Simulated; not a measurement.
# Sc2Mo: what a guessed cell relaxes into

The task: take a trial cell of Sc2Mo to zero force and stress.

Program: an electronic-structure code. Level of theory: DFT PBE, scalar-relativistic, plane waves, PAW. These are calculated values, not measurements.

### 1 The system as given

Symmetry: Fm-3m, No. 225, cubic system. The conventional cell has a = 5.776 Å, b = 5.776 Å, c = 5.776 Å, α = 90.00°, β = 90.00°, γ = 90.00°. Sc (site symmetry -43m) has 4 Mo at 2.50 Å in its first shell of neighbours. Mo (site symmetry m-3m) is surrounded by 8 Sc at 2.50 Å.

Structure file:

```
CELL_PARAMETERS angstrom
0.00000 2.88793 2.88793
2.88793 0.00000 2.88793
2.88793 2.88793 0.00000
ATOMIC_POSITIONS crystal
Sc 0.25000 0.25000 0.25000
Sc 0.75000 0.75000 0.75000
Mo 0.00000 0.00000 0.00000
```

Recipe of the guess: species swapped into a database cell of LiO2 (Fm-3m, No. 225), with Mo on the Li sites and Sc on the O sites. The dimensions are guesses.

### 2 A first look at the guess

File input.yaml:

```yaml
crystal:
  lattice:
    - [0.0, 2.88793337, 2.88793337]
    - [2.88793337, 0.0, 2.88793337]
    - [2.88793337, 2.88793337, 0.0]
  atoms:
    - { symbol: Sc, position: [0.25, 0.25, 0.25] }
    - { symbol: Sc, position: [0.75, 0.75, 0.75] }
    - { symbol: Mo, position: [0.0, 0.0, 0.0] }
basis:
  ecutwfc: 420
kpoints:
  mp_grid: { grid: [6, 6, 6] }
hamiltonian:
  xc: pbe
scf:
  occupations: { method: gaussian, width: 0.1 }
  lower_state_search: "off"
output:
  forces: true
  stress: true
  eigenvalues: true
```

The run is started by

```
dft run input.yaml --threads 1 --pin off --max-ram 2560MiB --backend cpu --events-out ev --progress --plain --runs-dir out
```

The log of the run, shortened:

```text
[...]
SCF converged after 8 iterations
Free energy (F): -9223.599470 eV
[...]
E sigma→0 (E₀):  -9223.598453 eV
Entropy (-TS):   -0.002034 eV (-0.678 meV/atom)
Fermi energy:    16.276309 eV
[...]
--- Forces (eV/Å), atoms counted from 1 ---
  atom   1  Sc    -0.00000000     0.00000000    -0.00000000
  atom   2  Sc    -0.00000000     0.00000000    -0.00000000
  atom   3  Mo    -0.00000000     0.00000000    -0.00000000
[...]
--- Stress (GPa, compression-positive) ---
       43.398186       0.000000       0.000000
        0.000000      43.398186       0.000000
        0.000000      -0.000000      43.398186
  P = ⅓ Tr σ = 43.3982 GPa (433.982 kbar)
--- Band table (eV; the first three rows and the last of 16) ---
  k-point 0: bands = ["-42.7688", "-31.6972", "-31.4467", "-17.1855", "-17.1855", "-17.1855", "-10.7185", "-10.7185", "-10.7185", "-10.0411", "-10.0411", "-10.0411", "11.2427", "13.6716", "13.6716", "16.0862", "16.0862", "16.0862", "16.6217", "16.6217", "16.6217", "21.3283"]
[...]
```

Wall time 3 s (1 thread of AMD EPYC (Zen 3), shared host); peak memory 0.34 GiB.

Read-out: pressure 43.4 GPa, largest force 0.00 eV/Å, gap on this mesh none (metal). A guess like this is first relaxed loosely on the coarse mesh.

### 3 Rough relaxation on the coarse mesh

input.yaml: that of step 2 with these lines changed.

```diff
@@ -22 +22,6 @@
   eigenvalues: true
+relax:
+  adjacent_minimum: "off"
+  f_tol: 0.04
+  max_steps: 70
+  cell: { stress_tol: 0.4 }
```

The run is started by

```
dft run input.yaml --threads 1 --pin off --max-ram 2560MiB --backend cpu --events-out ev --progress --plain --runs-dir out
```

The log of the run:

```text
Warning: RAYON_NUM_THREADS=1 ignored (pool sized by the plan → 1); use --threads N
Engine: dft, x86_64-unknown-linux-gnu
Pseudopotentials: kind: paw
Pseudopotential: Sc, paw, valence charge 11, recommended cutoff 420 eV (normal), Sc.paw
Pseudopotential: Mo, paw, valence charge 14, recommended cutoff 420 eV (normal), Mo.paw
Functional definition: PBE
  parameter kappa = 0.804
  parameter beta = 0.06672455060314922
  exchange = pbe_x(kappa = kappa, mu = beta*pi^2/3)
  correlation = pbe_c(beta = beta)
Crystal: 3 atoms, lattice volume = 48.172 Å³
Basis set: ecut = 420 eV, 941 PW (Γ), exchange–correlation on 60×60×60 points (8 copies of the dense FFT grid, shifted against one another)
Bands: 22, of which v1, the nominal top of the filled ones, is band 18 counted from 1 (17 counted from 0)
Symmetry: 48 space group operations
Space group: Fm-3m (ITA 225), of the structure as read, at distance tolerance 3.6e-5 Å
k-points: 16 of 216
Non-local potential: Sc, projectors of the file, l = 0: 3, l = 1: 2, l = 2: 3, l = 3: 1
Non-local potential: Mo, projectors of the file, l = 0: 3, l = 1: 2, l = 2: 2, l = 3: 1
PAW form: soft (Blöchl's): semilocal exchange-correlation on the pseudo side does not see the compensation charge
PAW one-centre angular grid: Sc, 590 points (default); XC on 64 Gauss nodes
PAW one-centre angular grid: Mo, 590 points (default); XC on 64 Gauss nodes
Initial density: superposition of atomic densities (neutral atoms: chi_scale 0, normalization atom), corrected by the library's trained network
Initial wavefunctions: pseudopotential atomic-orbital guess
Functional: x = pbe(κ = 0.804, μ = 0.2195149727645171), c = pbe(β = 0.06672455060314922)
SCF iter   1: F=—  HF=-9223.617216 eV  |F-HF|=—  |Δ(HF+E_count)|=         —  Δρ=1.31e-2  dr2=1.27e-1  ethr=1.77e-3  ⟨swp⟩=4.0  Hψ=1347  notcnv=0
preconditioner: auto → Kerker (q_TF=auto, 2.599 Å⁻¹)  [metal: Δε(μ)=0.094 eV  Ē_g=3.454 eV  σ=0.100 eV  W_gap=0.47  n_scr=14 (ndim 8)  ℏωp=18.5 eV  f_vac=0.000  D(μ)=0.39/eV (n_scr^D=0)]
SCF iter   2: F=—  HF=-9223.603887 eV  |F-HF|=—  |Δ(HF+E_count)|=   1.33e-2  Δρ=6.34e-3  dr2=1.84e-2  ethr=3.52e-4  ⟨swp⟩=1.6  Hψ=507  notcnv=0
SCF iter   3: F=—  HF=-9223.601164 eV  |F-HF|=—  |Δ(HF+E_count)|=   2.72e-3  Δρ=3.48e-3  dr2=6.61e-3  ethr=5.12e-5  ⟨swp⟩=2.0  Hψ=434  notcnv=0
SCF iter   4: F=—  HF=-9223.599942 eV  |F-HF|=—  |Δ(HF+E_count)|=   1.22e-3  Δρ=1.59e-3  dr2=1.75e-3  ethr=1.83e-5  ⟨swp⟩=1.8  Hψ=365  notcnv=0
SCF iter   5: F=—  HF=-9223.599500 eV  |F-HF|=—  |Δ(HF+E_count)|=   4.42e-4  Δρ=3.69e-4  dr2=1.32e-4  ethr=4.87e-6  ⟨swp⟩=2.1  Hψ=439  notcnv=0
SCF iter   6: F=—  HF=-9223.599465 eV  |F-HF|=—  |Δ(HF+E_count)|=   3.46e-5  Δρ=7.41e-5  dr2=3.80e-6  ethr=3.68e-7  ⟨swp⟩=2.0  Hψ=427  notcnv=0
SCF iter   7: F=—  HF=-9223.599470 eV  |F-HF|=—  |Δ(HF+E_count)|=   4.69e-6  Δρ=9.06e-6  dr2=3.17e-8  ethr=2.78e-10  ⟨swp⟩=3.2  Hψ=1437  notcnv=0
SCF iter   8: F=-9223.599470 eV  HF=-9223.599470 eV  |F-HF|=5.82e-10  |Δ(HF+E_count)|=   2.76e-8  Δρ=1.70e-6  dr2=1.02e-9  ethr=8.81e-11  ⟨swp⟩=2.0  Hψ=1110  notcnv=0
SCF 1 converged in 8 iterations: F = -9223.599470 eV  dr2 = 1.02e-9
relax step   1: F+E_penalty+E_count = -9223.59947010 eV  Δ(F+E_penalty+E_count) = +0.000e0 eV  max|allowed force component| = 8.943e-17 eV/Å  Δτ_max = 0.0000 Å  P = +43.398 GPa  Ω = 48.172 Å³  (8 SCF iters, dr2 threshold 1.00e-7 eV, accepted)
Crystal: 3 atoms, lattice volume = 55.566 Å³
Basis set: ecut = 420 eV, 1067 PW (Γ), exchange–correlation on 60×60×60 points (8 copies of the dense FFT grid, shifted against one another)
Initial density: handed on by an earlier stage of this run
Initial wavefunctions: those handed on with the density
iter 1 solved again at ethr=2.37e-4 eV; its pass at ethr=3.10e-3 eV (dr2=8.55e-2 eV) is discarded
SCF iter   1: F=—  HF=-9225.028153 eV  |F-HF|=—  |Δ(HF+E_count)|=         —  Δρ=9.70e-3  dr2=8.67e-2  ethr=2.37e-4  ⟨swp⟩=1.0  Hψ=2014  notcnv=0
preconditioner: auto → none  [insulator: Δε(μ)=0.192 eV  Ē_g=3.042 eV  σ=0.100 eV  W_gap=0.82  n_scr=14 (ndim 8)  ℏωp=17.3 eV  f_vac=0.000  D(μ)=0.79/eV (n_scr^D=0)  ε∞_Penn≈33.2]
SCF iter   2: F=—  HF=-9225.013948 eV  |F-HF|=—  |Δ(HF+E_count)|=   1.42e-2  Δρ=2.52e-3  dr2=4.29e-3  ethr=2.37e-4  ⟨swp⟩=2.0  Hψ=500  notcnv=0
SCF iter   3: F=—  HF=-9225.013968 eV  |F-HF|=—  |Δ(HF+E_count)|=   2.03e-5  Δρ=7.30e-4  dr2=2.41e-4  ethr=1.19e-5  ⟨swp⟩=1.9  Hψ=412  notcnv=0
SCF iter   4: F=—  HF=-9225.014061 eV  |F-HF|=—  |Δ(HF+E_count)|=   9.35e-5  Δρ=1.47e-4  dr2=6.92e-6  ethr=6.70e-7  ⟨swp⟩=2.1  Hψ=476  notcnv=0
SCF iter   5: F=—  HF=-9225.014066 eV  |F-HF|=—  |Δ(HF+E_count)|=   4.64e-6  Δρ=3.02e-5  dr2=3.13e-7  ethr=1.92e-8  ⟨swp⟩=2.1  Hψ=597  notcnv=0
SCF iter   6: F=-9225.014066 eV  HF=-9225.014066 eV  |F-HF|=6.38e-9  |Δ(HF+E_count)|=   2.01e-7  Δρ=3.71e-6  dr2=9.83e-9  ethr=8.33e-10  ⟨swp⟩=4.7  Hψ=1299  notcnv=0
SCF 2 converged in 6 iterations: F = -9225.014066 eV  dr2 = 9.83e-9
relax step   2: F+E_penalty+E_count = -9225.01406630 eV  Δ(F+E_penalty+E_count) = -1.415e0 eV  max|allowed force component| = 1.002e-16 eV/Å  Δτ_max = 0.0000 Å  P = +20.128 GPa  Ω = 55.566 Å³  energy of the carried Pulay correction = -2.045e-3 eV  (6 SCF iters, dr2 threshold 3.00e-7 eV, accepted)
Crystal: 3 atoms, lattice volume = 63.606 Å³
Basis set: ecut = 420 eV, 1243 PW (Γ), exchange–correlation on 60×60×60 points (8 copies of the dense FFT grid, shifted against one another)
iter 1 solved again at ethr=2.40e-4 eV; its pass at ethr=3.10e-3 eV (dr2=8.63e-2 eV) is discarded
SCF iter   1: F=—  HF=-9225.642007 eV  |F-HF|=—  |Δ(HF+E_count)|=         —  Δρ=8.71e-3  dr2=8.81e-2  ethr=2.40e-4  ⟨swp⟩=1.0  Hψ=2018  notcnv=0
preconditioner: auto → Kerker (q_TF=auto, 2.481 Å⁻¹)  [metal: Δε(μ)=0.102 eV  Ē_g=2.679 eV  σ=0.100 eV  W_gap=0.47  n_scr=14 (ndim 8)  ℏωp=16.1 eV  f_vac=0.000  D(μ)=3.11/eV (n_scr^D=26)]
SCF iter   2: F=—  HF=-9225.632817 eV  |F-HF|=—  |Δ(HF+E_count)|=   9.19e-3  Δρ=3.87e-3  dr2=1.84e-2  ethr=2.40e-4  ⟨swp⟩=2.0  Hψ=473  notcnv=0
preconditioner: auto → none  [insulator: Δε(μ)=0.135 eV  Ē_g=2.654 eV  σ=0.100 eV  W_gap=0.56  n_scr=14 (ndim 8)  ℏωp=16.1 eV  f_vac=0.000  D(μ)=3.09/eV (n_scr^D=26)  ε∞_Penn≈37.9]
SCF iter   3: F=—  HF=-9225.628515 eV  |F-HF|=—  |Δ(HF+E_count)|=   4.30e-3  Δρ=7.87e-4  dr2=5.37e-4  ethr=5.11e-5  ⟨swp⟩=2.0  Hψ=471  notcnv=0
SCF iter   4: F=—  HF=-9225.628459 eV  |F-HF|=—  |Δ(HF+E_count)|=   5.64e-5  Δρ=1.90e-4  dr2=2.83e-5  ethr=1.49e-6  ⟨swp⟩=3.0  Hψ=656  notcnv=0
SCF iter   5: F=—  HF=-9225.628460 eV  |F-HF|=—  |Δ(HF+E_count)|=   1.31e-6  Δρ=3.17e-5  dr2=4.59e-7  ethr=7.87e-8  ⟨swp⟩=3.0  Hψ=670  notcnv=0
SCF iter   6: F=-9225.628460 eV  HF=-9225.628460 eV  |F-HF|=9.43e-9  |Δ(HF+E_count)|=   4.33e-7  Δρ=4.73e-6  dr2=1.78e-8  ethr=8.33e-10  ⟨swp⟩=5.5  Hψ=1406  notcnv=0
SCF 3 converged in 6 iterations: F = -9225.628460 eV  dr2 = 1.78e-8
relax step   3: F+E_penalty+E_count = -9225.62846026 eV  Δ(F+E_penalty+E_count) = -6.144e-1 eV  max|allowed force component| = 9.560e-17 eV/Å  Δτ_max = 0.0000 Å  P = +5.724 GPa  Ω = 63.606 Å³  energy of the carried Pulay correction = -3.810e-3 eV  (6 SCF iters, dr2 threshold 3.00e-7 eV, accepted)
[... 12 lines left out ...]
relax step   4: F+E_penalty+E_count = -9225.70545121 eV  Δ(F+E_penalty+E_count) = -7.699e-2 eV  max|allowed force component| = 1.264e-16 eV/Å  Δτ_max = 0.0000 Å  P = +0.852 GPa  Ω = 67.480 Å³  energy of the carried Pulay correction = -4.533e-3 eV  (6 SCF iters, dr2 threshold 3.00e-7 eV, accepted)
[... 12 lines left out ...]
relax step   5: F+E_penalty+E_count = -9225.70731400 eV  Δ(F+E_penalty+E_count) = -1.863e-3 eV  max|allowed force component| = 7.864e-17 eV/Å  Δτ_max = 0.0000 Å  P = +0.031 GPa  Ω = 68.206 Å³  energy of the carried Pulay correction = -4.661e-3 eV  (6 SCF iters, dr2 threshold 3.00e-7 eV, accepted)
[... 11 lines left out ...]
relax step   6: F+E_penalty+E_count = -9225.72104627 eV  Δ(F+E_penalty+E_count) = -1.373e-2 eV  max|allowed force component| = 7.093e-17 eV/Å  Δτ_max = 0.0000 Å  P = +0.466 GPa  Ω = 68.206 Å³  stress off target by 4.66e-1 GPa  SCF on the basis re-selected at this cell (its energy is not comparable with the rows above)  (6 SCF iters)
[... 13 lines left out ...]
relax step   7: F+E_penalty+E_count = -9225.72163887 eV  Δ(F+E_penalty+E_count) = -5.926e-4 eV  max|allowed force component| = 3.855e-17 eV/Å  Δτ_max = 0.0000 Å  P = +0.043 GPa  Ω = 68.624 Å³  energy of the carried Pulay correction = -6.941e-5 eV  (6 SCF iters, dr2 threshold 3.00e-7 eV, accepted)
iter 1 solved again at ethr=1.44e-7 eV; its pass at ethr=3.10e-3 eV (dr2=5.18e-5 eV) is discarded
SCF iter   1: F=—  HF=-9225.721696 eV  |F-HF|=—  |Δ(HF+E_count)|=         —  Δρ=8.74e-6  dr2=6.97e-9  ethr=1.44e-7  ⟨swp⟩=3.0  Hψ=2172  notcnv=0
eigensolver tolerance schedule: the retry pair's looser diagonalisation over-reported the residual by 7437.63 of it (diagonalisation noise at 0.53 of the residual, at the tolerance the schedule requests for it); recorded, not acted on — ethr = c·dr2/N_el stays at c = 1.0e-1
preconditioner: auto → none  [insulator: Δε(μ)=0.200 eV  Ē_g=2.459 eV  σ=0.100 eV  W_gap=0.58  n_scr=14 (ndim 8)  ℏωp=15.5 eV  f_vac=0.000  D(μ)=2.98/eV (n_scr^D=26)  ε∞_Penn≈40.9]
SCF iter   2: F=—  HF=-9225.721701 eV  |F-HF|=—  |Δ(HF+E_count)|=   4.98e-6  Δρ=4.38e-6  dr2=1.75e-9  ethr=1.94e-11  ⟨swp⟩=3.2  Hψ=808  notcnv=0
iter 3 did not close the SCF: its close was put off for the readings that it lacked (scf_convergence_deferred on its scf_iter line)
SCF iter   3: F=-9225.721701 eV  HF=-9225.721701 eV  |F-HF|=1.47e-10  |Δ(HF+E_count)|=   2.22e-9  Δρ=6.10e-7  dr2=2.01e-10  ethr=4.87e-12  ⟨swp⟩=2.0  Hψ=643  notcnv=0
iter 4 did not close the SCF: its close was put off for the readings that it lacked (scf_convergence_deferred on its scf_iter line)
SCF iter   4: F=-9225.721701 eV  HF=-9225.721701 eV  |F-HF|=1.82e-12  |Δ(HF+E_count)|=  2.00e-11  Δρ=1.31e-7  dr2=9.17e-12  ethr=1.00e-12  ⟨swp⟩=2.1  Hψ=448  notcnv=0
iter 5 did not close the SCF: its close was put off for the readings that it lacked (scf_convergence_deferred on its scf_iter line)
SCF iter   5: F=-9225.721701 eV  HF=-9225.721701 eV  |F-HF|=1.82e-12  |Δ(HF+E_count)|=  1.82e-12  Δρ=4.68e-8  dr2=5.23e-13  ethr=1.00e-12  ⟨swp⟩=1.0  Hψ=352  notcnv=0
iter 6 did not close the SCF: its close was put off for the readings that it lacked (scf_convergence_deferred on its scf_iter line)
SCF iter   6: F=-9225.721701 eV  HF=-9225.721701 eV  |F-HF|=0.00e0  |Δ(HF+E_count)|=    0.00e0  Δρ=7.79e-9  dr2=3.03e-14  ethr=1.00e-12  ⟨swp⟩=1.0  Hψ=352  notcnv=0
SCF iter   7: F=-9225.721701 eV  HF=-9225.721701 eV  |F-HF|=0.00e0  |Δ(HF+E_count)|=    0.00e0  Δρ=1.52e-9  dr2=6.78e-16  ethr=1.00e-12  ⟨swp⟩=1.0  Hψ=768  notcnv=0
SCF 8 converged in 7 iterations: F = -9225.721701 eV  dr2 = 6.78e-16
relax step   8: F+E_penalty+E_count = -9225.72170137 eV  Δ(F+E_penalty+E_count) = -6.250e-5 eV  max|allowed force component| = 6.399e-17 eV/Å  Δτ_max = 0.0000 Å  P = +0.043 GPa  Ω = 68.624 Å³  stress off target by 4.28e-2 GPa  SCF on the basis re-selected at this cell (its energy is not comparable with the rows above)  (7 SCF iters)
basis re-selected at this cell: Δ(F+E_penalty+E_count) = -6.250e-5 eV, ΔP = -0.000 GPa vs the last step (what re-selecting the basis moved, of the pressure what is left beyond the Pulay correction that the steps carried, after the strain that the cell walked since its last selection, with what the two solves' SCF thresholds leave and, on support functions, any second-order correction that the steps lacked; it is no measure of the basis error at this ecutwfc). This SCF's stress stands 4.28e-2 GPa from its target on what of the cell is left free (relax.cell.stress_tol is 4.00e-1 GPa) and its largest allowed force component is 6.40e-17 eV/Å (relax.f_tol is 4.00e-2 eV/Å): within both
SCF converged after 7 iterations
Free energy (F): -9225.721701 eV
Harris-Foulkes:  -9225.721701 eV  (|F-HF|=0.00e0)
Internal energy: -9225.706794 eV  (E = F + TS)
E sigma→0 (E₀):  -9225.714248 eV
Entropy (-TS):   -0.014907 eV (-4.969 meV/atom)
Fermi energy:    10.684086 eV
--- Per-component energies (eV) ---
  E_band       = -474.481611
  E_kinetic    = 966.806179
  E_local      = -2984.872277  (includes V_loc(G=0)·N_el)
  E_nonlocal   = 315.153697
  E_hartree    = 1046.875904
  E_xc         = -391.263686
  E_vxc        = -486.165732  (∫ρ·V_xc dr)
  E_paw        = -5114.255620  (= ΣΔE_a)
  E_vpaw       = -379.155349  (= ΣTr[D̂ρ^β])
  E_aug_tail   = 0.000065  (compensation charges beyond the density's cutoff)
  E_ewald      = -3064.151056
  E_smearing   = -0.014907  (= −TS)
  E_closure    = 0.000000  (closes the sum)
  Σ components = -9225.721701   (vs F -9225.721701, Δ=0.00e0)
--- Forces (eV/Å), atoms counted from 1 ---
  atom   1  Sc     0.00000000    -0.00000000     0.00000000
  atom   2  Sc    -0.00000000     0.00000000    -0.00000000
  atom   3  Mo     0.00000000     0.00000000    -0.00000000
  max |Σ_I F_I| component: 2.78e-17 eV/Å
--- Stress (GPa, compression-positive) ---
        0.042796       0.000000       0.000000
        0.000000       0.042796       0.000000
        0.000000       0.000000       0.042796
  P = ⅓ Tr σ = 0.0428 GPa (0.428 kbar)
--- Band table (eV; the first three rows and the last of 16) ---
  k-point 0: bands = ["-48.7220", "-38.1407", "-38.0777", "-22.9135", "-22.9135", "-22.9135", "-16.8721", "-16.8721", "-16.8721", "-16.6707", "-16.6707", "-16.6707", "5.9234", "9.3211", "9.3211", "10.3512", "10.3512", "10.3512", "11.1125", "11.1125", "11.1125", "14.2649"]
  k-point 1: bands = ["-48.7218", "-38.1369", "-38.0820", "-22.9147", "-22.9147", "-22.9131", "-16.8581", "-16.8581", "-16.8529", "-16.6932", "-16.6834", "-16.6834", "6.2848", "9.4316", "9.4316", "10.1894", "10.2926", "10.2926", "10.9669", "11.3211", "11.3211", "14.1209"]
  k-point 2: bands = ["-48.7215", "-38.1262", "-38.0941", "-22.9173", "-22.9173", "-22.9122", "-16.8210", "-16.8210", "-16.8131", "-16.7397", "-16.7179", "-16.7179", "7.2570", "9.6829", "9.6829", "10.0271", "10.2238", "10.2337", "10.2337", "11.7464", "11.7464", "13.4928"]
  k-point 15: bands = ["-48.7210", "-38.1166", "-38.1050", "-22.9250", "-22.9191", "-22.9076", "-16.9128", "-16.8685", "-16.8117", "-16.7171", "-16.6636", "-16.6515", "8.8825", "9.0252", "9.2002", "9.6083", "10.4038", "10.7975", "10.8729", "12.0375", "12.1529", "12.9061"]
--- Relaxed structure (6 steps of the walk, 6 accepted, 2 SCFs on fresh bases) ---
  F+E_penalty+E_count = -9225.72170137 eV   max|allowed force component| = 6.399e-17 eV/Å   (the final SCF, on the basis selected at the relaxed cell)
  cell:  # Å, volume = 68.6236 Å³
    - [2.1973791891862243e-34, 3.2494853195175346, 3.2494853195175346]
    - [3.2494853195175337, -2.3247634900086133e-34, 3.2494853195175346]
    - [3.2494853195175337, 3.2494853195175346, -1.7833802115134564e-33]
  atoms:
    - { symbol: Sc, position: [0.25, 0.25, 0.25] }
    - { symbol: Sc, position: [0.7500000000000001, 0.7500000000000001, 0.7500000000000001] }
    - { symbol: Mo, position: [1.03000501100416e-33, -9.046739436649836e-34, -6.3519044027131896e-34] }
```

It took 24 s on 1 thread of AMD EPYC (Zen 3), shared host; peak memory 0.38 GiB.

The steps of the relaxation:

```
step  energy from step 1 (eV/cell)  largest force component (eV/Å)  pressure (GPa)  volume (Å³)
   1                        0.0000                          0.0000           43.40        48.17
   2                       -1.4146                          0.0000           20.13        55.57
   3                       -2.0290                          0.0000            5.72        63.61
   4                       -2.1060                          0.0000            0.85        67.48
   5                       -2.1078                          0.0000            0.03        68.21
   6                       -2.1216                          0.0000            0.47        68.21
   7                       -2.1222                          0.0000            0.04        68.62
   8                       -2.1222                          0.0000            0.04        68.62
```

Step 1 is the start. Steps 6, 8 each repeat the geometry before them on a plane-wave basis chosen anew, so the energy can jump there without any move.

Lengths and angles in the start's conventional setting:

|  | before | after | change |
| --- | --- | --- | --- |
| a (Å) | 5.776 | 6.499 | +12.5 % |
| b (Å) | 5.776 | 6.499 | +12.5 % |
| c (Å) | 5.776 | 6.499 | +12.5 % |
| volume (Å³/atom) | 16.06 | 22.87 | +42.5 % |
| shortest distance (Å) | 2.501 | 2.814 | +12.5 % |
| space group (0.01 Å) | Fm-3m | Fm-3m | same |

Forces and stress were held to the start's 48 operations: a distortion of lower symmetry was not tested.

(Part 1 of 2 ends here.)
